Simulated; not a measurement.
# YN: energies, forces and stress near the listed structure

Method: DFT PBEsol, scalar-relativistic, plane waves, PAW.

### Step 1. The system as given

It takes space group Fm-3m (No. 225, cubic). The conventional cell has a = 4.877 Å, b = 4.877 Å, c = 4.877 Å, α = 90.00°, β = 90.00°, γ = 90.00°. Y (site symmetry m-3m) has 6 N at 2.44 Å as nearest neighbours. N (site symmetry m-3m) has 6 Y at 2.44 Å as nearest neighbours.

As a file:

```xyz
2
Lattice="0.0000 2.4385 2.4385 2.4385 0.0000 2.4385 2.4385 2.4385 0.0000" Properties=species:S:1:pos:R:3 pbc="T T T"
Y     0.0000    0.0000    0.0000
N     2.4385    2.4385    2.4385
```

The structure comes from the Crystallography Open Database.

### Step 2. A distortion that keeps the symmetry

Against the listed cell: strain xx, yy, zz, yz, xz, xy = +2.1, +2.1, +2.1, +0.0, +0.0, +0.0 %.

The input, input.yaml:

```yaml
crystal:
  lattice:
    - [0.0, 2.489537805, 2.489537805]
    - [2.489537805, 0.0, 2.489537805]
    - [2.489537805, 2.489537805, 0.0]
  atoms:
    - { symbol: "Y", position: [0.0, 0.0, 0.0] }
    - { symbol: "N", position: [0.5, 0.5, 0.5] }
basis:
  ecutwfc: 420
kpoints:
  mp_grid: { grid: [12, 12, 12] }
hamiltonian:
  xc: pbesol
scf:
  occupations: { method: gaussian, width: 0.05 }
output:
  forces: true
  stress: true
  eigenvalues: true
  populations: true
```

Run with:

```sh
dft run input.yaml --threads 1 --pin off --max-ram 1331MiB --backend cpu --events-out ev --progress --plain --runs-dir out
```

**Question.** How long does this run take on 1 thread of an x86-64 CPU, shared host, and how much memory does it need?

About 3.5 s, with a peak of 0.33 GiB.
